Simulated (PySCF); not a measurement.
# M06-2X/6-311G(d,p) run of CH6BO2P (SMILES COB(O)P)

What is the vertical ionisation energy of CH6BO2P at M06-2X/6-311G**? The job is set up through a Python script.

The results are computed with PySCF 2.14.0.

## Step 1: The system as given

CH6BO2P has 11 atoms, charge 0, and is taken as a singlet. SMILES: `COB(O)P`. Geometry: relaxed at GFN2-xTB. This is one conformer, not always the lowest.

Bond lengths: C1–O2 1.413 Å, O2–B3 1.350 Å, B3–O4 1.347 Å, B3–P5 1.916 Å, C1–H6 1.089 Å, C1–H7 1.094 Å, C1–H8 1.094 Å, O4–H9 0.959 Å, P5–H10 1.380 Å, P5–H11 1.380 Å. Some angles: C1–O2–B3 124.6°, O2–B3–O4 126.5°, O2–B3–P5 115.4°, O4–B3–P5 118.0°, O2–C1–H6 107.2°, O2–C1–H7 110.7°, O2–C1–H8 111.1°, B3–O4–H9 118.0°, B3–P5–H10 96.3°, B3–P5–H11 96.1°.

## Step 2: A single-point energy at M06-2X/6-311G(d,p)

Input file job.py:

```python
from pyscf import gto, dft

mol = gto.M(
    atom='''
C     -1.524971     0.621739     2.934820
O      0.590653     0.152142     1.374511
B      0.529955     0.122341    -1.175825
O     -1.513878     0.504406    -2.645446
P      3.735252    -0.312088    -2.801935
H     -0.904914     0.393706     4.884394
H     -2.221864     2.548504     2.662605
H     -3.049130    -0.719608     2.544327
H     -3.094011     0.860052    -1.831844
H      2.891980    -1.916900    -4.676316
H      4.560930    -2.254311    -1.269291
''',
    basis='6-311g**',
    verbose=3,
    unit='bohr',
    charge=0,
    max_memory=1860,
)

calc0 = dft.RKS(mol)
calc0.xc = 'm06-2x'
calc0.grids.level = 4
calc0.conv_tol = 1e-10
calc0.kernel()
if not calc0.converged:
    calc0 = calc0.newton().run(calc0.mo_coeff, calc0.mo_occ)

energy = calc0.e_tot
print('E(%s) = %.9f' % ('M06-2X', energy))
```

Run with:

```
OMP_NUM_THREADS=1 python job.py
```

The program printed:

```text
converged SCF energy = -558.411073352923
E(M06-2X) = -558.411073353
```

Run time: 90 s. Hardware: 1 thread of Arm Neoverse V1, shared host; peak memory 0.85 GiB.

## Step 3: The doublet cation at the same level

Input file run.py:

```python
from pyscf import gto, dft

mol = gto.Mole()
mol.atom = '''
C       -0.806980       0.329010       1.553040
O        0.312560       0.080510       0.727360
B        0.280440       0.064740      -0.622220
O       -0.801110       0.266920      -1.399910
P        1.976610      -0.165150      -1.482720
H       -0.478860       0.208340       2.584710
H       -1.175760       1.348610       1.408990
H       -1.613530      -0.380800       1.346400
H       -1.637280       0.455120      -0.969370
H        1.530370      -1.014380      -2.474600
H        2.413540      -1.192930      -0.671680
'''
mol.basis = '6-311g**'
mol.max_memory = 1860
mol.spin = 1
mol.charge = 1
mol.verbose = 3
mol.build()

mf = dft.UKS(mol, xc='m06-2x')
mf.conv_tol = 1e-10
mf.grids.level = 4
mf.kernel()
if not mf.converged:
    mf = mf.newton().run(mf.mo_coeff, mf.mo_occ)

etot = mf.e_tot
print(f'total energy: {etot:.8f} hartree')
```

Run with:

```
OMP_NUM_THREADS=1 python run.py
```

The program printed:

```text
converged SCF energy = -558.069789603588  <S^2> = 0.75375317  2S+1 = 2.0037497
total energy: -558.06978960 hartree
```

It took 3.4 min on 1 thread of Arm Neoverse V1, shared host; peak memory 0.88 GiB.

## Step 4: Results

Level: M06-2X/6-311G**.

| quantity | value |
| --- | --- |
| singlet CH6BO2P: total energy | -558.41107 Eh |
| singlet CH6BO2P: dipole moment | 3.97 D |
| singlet CH6BO2P: HOMO energy | -8.02 eV |
| singlet CH6BO2P: LUMO energy | 1.26 eV |
| singlet CH6BO2P: HOMO–LUMO gap | 9.29 eV |
| doublet cation: total energy | -558.06979 Eh |
| doublet cation: HOMO energy (highest over α and β) | -15.11 eV |
| doublet cation: LUMO energy (lowest over α and β) | -10.38 eV |
| doublet cation: ⟨S²⟩ | 0.754 |
| vertical ionisation energy (to the doublet cation) | 9.287 eV |

In words: The vertical ionisation energy comes to 9.29 eV (896 kJ/mol). −ε(HOMO) before ionisation, 8.02 eV, is 1.26 eV below this ionisation energy. Mulliken charges (singlet CH6BO2P) run from -0.37 on O4 to +0.27 on B3; they depend strongly on the basis.
